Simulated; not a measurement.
# Au (Gold) (100): surface energy and levels

Computed with an electronic-structure code (DFT PBE, scalar-relativistic, plane waves, PAW, unless a step's input says otherwise).

## 1. Starting point

Symmetry: Fm-3m, No. 225, cubic system. The conventional cell has a = 4.158 Å, b = 4.158 Å, c = 4.158 Å, α = 90.00°, β = 90.00°, γ = 90.00°. Au (site symmetry m-3m) has 12 Au at 2.94 Å as nearest neighbours.

Structure file:

```
Au
1.0
     0.00000    2.07906    2.07906
     2.07906    0.00000    2.07906
     2.07906    2.07906    0.00000
Au
1
Direct
  0.00000 0.00000 0.00000
```

This cell was relaxed beforehand with the same method: volume 17.97 Å³/atom, gap on the mesh none (metal).

## 2. Bulk reference on the slab's mesh

input.yaml reads:

```yaml
crystal:
  lattice:
    - [2.9402300934, 0.0, 0.0]
    - [0.0, 2.9402300934, 0.0]
    - [1.4701150467, 1.4701150467, 2.0790566373]
  atoms:
    - { symbol: Au, position: [0.0, 0.0, 0.0] }
basis:
  ecutwfc: 420
kpoints:
  mp_grid: { grid: [12, 12, 16] }
hamiltonian:
  xc: pbe
scf:
  occupations: { method: gaussian, width: 0.1 }
output:
  forces: true
  stress: true
  eigenvalues: true
```

Launch:

```
$ dft run input.yaml --threads 1 --pin off --max-ram 2560MiB --backend cpu --events-out ev --progress --plain --runs-dir out
```

**Question.** How long does this run take on 1 thread of Arm Neoverse V1, shared host, and how much memory does it need?

About 8.4 s, with a peak of 0.4 GiB.
